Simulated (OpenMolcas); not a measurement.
**CH3Br (bromomethane): a chain of runs**

Wanted: the energy (HF/ANO-S-MB), then the energy (CASSCF(14,11)/ANO-S-VDZP), then a single-point energy (CASPT2(14,11)/ANO-S-VDZP) of CH3Br (bromomethane). 

The results are computed with OpenMolcas 26.06.

## 1. The structure to begin with

CH3Br has 5 atoms, charge 0, and is taken as a singlet. SMILES: `CBr`. Geometry: relaxed at PBE0-D4/def2-TZVP.

Bond lengths: C1–Br2 1.933 Å, C1–H3 1.086 Å, C1–H4 1.086 Å, C1–H5 1.086 Å. Angles: Br2–C1–H3 108.0°, Br2–C1–H4 108.0°, Br2–C1–H5 108.0°, H3–C1–H4 110.9°, H3–C1–H5 110.9°, H4–C1–H5 110.9°.

## 2. A single-point energy at HF/ANO-S-MB (run 1)

step1.input reads:

```
>>> EXPORT MOLCAS_PRINT=2

&GATEWAY
  COORD
  5
  bohr
  C     -0.20087789     0.23357015     0.16705179
  Br     1.89180482    -2.20039710    -1.57451981
  H      0.97604354     1.84002633     0.66386079
  H     -0.95676834    -0.66915202     1.84815215
  H     -1.71020214     0.79595264    -1.10454492
  BASIS=ANO-S-MB
  GROUP=NoSym

&SEWARD

&SCF
  PRORBITALS=0
```

Run with:

```
$ export MOLCAS_MEM=1860
$ pymolcas step1.input > step1.log
```

The log of the run, cut to the lines that bear on the results:

```text
--- Start Module: gateway ---
[...]
--- Stop Module: gateway /rc=_RC_ALL_IS_WELL_ ---
--- Start Module: seward ---
[...]
      Basis functions           26
--- Stop Module: seward /rc=_RC_ALL_IS_WELL_ ---
[...]
--- Start Module: scf ---
[...]
       Convergence after   8 Iterations
[...]
::    Total SCF energy                              -2611.9132181865
[...]
      Total spin, S                                     0.0000000000
[...]
      Total electronic charge=   44.000000
      Total            charge=   -0.000000
[...]
      Dipole Moment (debye):
      Origin of the operator (angstrom)=    0.8178   -0.9512   -0.6807
                   X= -6.5405E-01               Y=  7.6089E-01               Z=  5.4462E-01           Total=  1.1416E+00
      Quadrupole Moment (debye*angstrom):
[...]
--- Stop Module: scf /rc=_RC_ALL_IS_WELL_ ---
[...]
```

Wall time 2.1 s (1 thread of Arm Neoverse V1, shared host); peak memory 0.37 GiB.

## 3. A single-point energy at CASSCF(14,11)/ANO-S-VDZP (RICD fitting) (run 2)

step2.input reads:

```
* CH3Br CASSCF
&GATEWAY
Coord
5
bohr
C     -0.20087789     0.23357015     0.16705179
Br     1.89180482    -2.20039710    -1.57451981
H      0.97604354     1.84002633     0.66386079
H     -0.95676834    -0.66915202     1.84815215
H     -1.71020214     0.79595264    -1.10454492
Basis = ANO-S-MB
Group = NoSym
&SEWARD
&RASSCF
FileOrb = $CurrDir/step1.ScfOrb
Spin = 1
Nactel = 14 0 0
Inactive = 15
Ras2 = 11
OrbListing = Nothing
>>> COPY $Project.RunFile RUNFIL1
>>> COPY $Project.RasOrb INPORB
&GATEWAY
Coord
5
bohr
C     -0.20087789     0.23357015     0.16705179
Br     1.89180482    -2.20039710    -1.57451981
H      0.97604354     1.84002633     0.66386079
H     -0.95676834    -0.66915202     1.84815215
H     -1.71020214     0.79595264    -1.10454492
Basis = ANO-S-VDZP
Group = NoSym
RICD
&SEWARD
>>> COPY $Project.RunFile RUNFIL2
&EXPBAS
&RASSCF
FileOrb = $Project.ExpOrb
Spin = 1
Nactel = 14 0 0
Inactive = 15
Ras2 = 11
OrbListing = Nothing
OrbAppear = Compact
```

Run with:

```
$ export MOLCAS_MEM=1860
$ pymolcas step2.input > step2.log
```

The log of the run, cut to the lines that bear on the results:

```text
--- Start Module: gateway ---
[...]
--- Stop Module: gateway /rc=_RC_ALL_IS_WELL_ ---
[...]
      Basis functions           26
[...]
      Number of active orbitals                 11
[...]
      Spin quantum number                      0.0
[...]
      Active orbitals                           11
[...]
      Number of CSFs                         32670
[...]
      Number of root(s) required                 1
[...]
      Convergence after  5 iterations
[...]
      printout of CI-coefficients larger than  0.05 for root  1
      energy=   -2611.988904
      conf/sym  11111111111     Coeff  Weight
             1  22222220000  -0.97425 0.94916
          1156  22220222000   0.12625 0.01594
          2061  22202220020   0.06501 0.00423
          2394  2u2d2220ud0  -0.05581 0.00311
          2856  22022220002   0.06485 0.00421
          2959  2ud22220u0d   0.05593 0.00313
      Natural orbitals and occupation numbers for root  1
      sym 1:   1.999050   1.984311   1.977732   1.977725   1.959424   1.998995   1.998995   0.042935   0.019542   0.020650
               0.020642
[...]
::    RASSCF root number  1 Total energy:  -2611.98890396
[...]
      Basis functions           56
[...]
--- Start Module: expbas ---
[...]
--- Stop Module: expbas /rc=_RC_ALL_IS_WELL_ ---
--- Start Module: rasscf ---
[...]
      Convergence after 12 iterations
[...]
      Natural orbitals and occupation numbers for root  1
      sym 1:   1.999449   1.983444   1.977851   1.977844   1.966528   1.999500   1.999500   0.035314   0.019505   0.020537
               0.020531
[...]
::    RASSCF root number  1 Total energy:  -2612.15470257
[...]
      Total electronic charge=   44.000000
      Total            charge=   -0.000000
[...]
      Dipole Moment (debye):
      Origin of the operator (angstrom)=    0.8178   -0.9512   -0.6807
                   X= -1.1308E+00               Y=  1.3152E+00               Z=  9.4108E-01           Total=  1.9734E+00
      Quadrupole Moment (debye*angstrom):
[...]
--- Stop Module: rasscf /rc=_RC_ALL_IS_WELL_ ---
[...]
```

Wall time 21 s (1 thread of Arm Neoverse V1, shared host); peak memory 0.37 GiB.

## 4. The energy at CASPT2(14,11)/ANO-S-VDZP (RICD fitting, ipea shift 0.25 Eh, pt2 variant SS) (run 3)

step3.inp reads:

```
&GATEWAY
 COORD
 5
 bohr
 C     -0.20087789     0.23357015     0.16705179
 Br     1.89180482    -2.20039710    -1.57451981
 H      0.97604354     1.84002633     0.66386079
 H     -0.95676834    -0.66915202     1.84815215
 H     -1.71020214     0.79595264    -1.10454492
 BASIS=ANO-S-VDZP
 GROUP=NoSym
 RICD

&SEWARD

&RASSCF
 FILEORB=$CurrDir/step2.RasOrb
 SPIN=1
 NACTEL=14 0 0
 INACTIVE=15
 RAS2=11
 ORBLISTING=Nothing
 ORBAPPEAR=Compact

&CASPT2
 IMAGINARY=0.2
```

Run with:

```
$ export MOLCAS_MEM=1860
$ pymolcas step3.inp > step3.log
```

The log of the run, cut to the lines that bear on the results:

```text
--- Start Module: gateway ---
[...]
--- Stop Module: gateway /rc=_RC_ALL_IS_WELL_ ---
[...]
      Basis functions           56
[...]
--- Start Module: rasscf ---
[...]
      Number of active orbitals                 11
[...]
      Spin quantum number                      0.0
[...]
      Active orbitals                           11
[...]
      Number of CSFs                         32670
[...]
      Number of root(s) required                 1
[...]
      Convergence after  5 iterations
[...]
      printout of CI-coefficients larger than  0.05 for root  1
      energy=   -2612.154703
      conf/sym  11111111111     Coeff  Weight
             1  22222220000  -0.97627 0.95310
          1156  22220222000   0.11180 0.01250
          2061  22202220020   0.06150 0.00378
          2394  2u2d2220ud0  -0.05963 0.00356
          2856  22022220002   0.06135 0.00376
          2959  2ud22220u0d   0.05979 0.00357
      Natural orbitals and occupation numbers for root  1
      sym 1:   1.999449   1.983444   1.977852   1.977845   1.966530   1.999500   1.999500   0.035311   0.019506   0.020535
               0.020528
[...]
::    RASSCF root number  1 Total energy:  -2612.15470257
[...]
      Total electronic charge=   44.000000
      Total            charge=   -0.000000
[...]
      Dipole Moment (debye):
      Origin of the operator (angstrom)=    0.8178   -0.9512   -0.6807
                   X= -1.1308E+00               Y=  1.3152E+00               Z=  9.4107E-01           Total=  1.9734E+00
      Quadrupole Moment (debye*angstrom):
[...]
--- Stop Module: rasscf /rc=_RC_ALL_IS_WELL_ ---
[...]
--- Start Module: caspt2 ---
[...]
      E2 (Variational):          -0.1869441710
      Total energy:           -2612.3416467431
[...]
      Reference weight:           0.93142
[...]
::    CASPT2 Root  1     Total energy:  -2612.34164674
[...]
--- Stop Module: caspt2 /rc=_RC_ALL_IS_WELL_ ---
[...]
```

Wall time 20 s (1 thread of Arm Neoverse V1, shared host); peak memory 0.14 GiB.

## 5. Outcome

| quantity | value |
| --- | --- |
| run 1, HF/ANO-S-MB: total energy | -2611.91322 Eh |
| run 1, HF/ANO-S-MB: dipole moment | 1.14 D |
| run 1, HF/ANO-S-MB: HOMO energy | -11.87 eV |
| run 1, HF/ANO-S-MB: LUMO energy | 3.93 eV |
| run 1, HF/ANO-S-MB: HOMO–LUMO gap | 15.80 eV |
| run 2, CASSCF(14,11)/ANO-S-VDZP: total energy | -2612.15470 Eh |
| run 2, CASSCF(14,11)/ANO-S-VDZP: dipole moment (CASSCF density) | 1.97 D |
| run 3, CASPT2(14,11)/ANO-S-VDZP: total energy | -2612.34165 Eh |
| run 3, CASPT2(14,11)/ANO-S-VDZP: dipole moment (CASSCF density) | 1.97 D |

**Reading.** Mulliken charges (run 1, HF/ANO-S-MB) run from -0.78 on C1 to +0.25 on H5; they depend strongly on the basis. Mulliken charges (run 3, CASPT2(14,11)/ANO-S-VDZP) of the CASSCF density run from -0.13 on Br2 to +0.06 on H3.
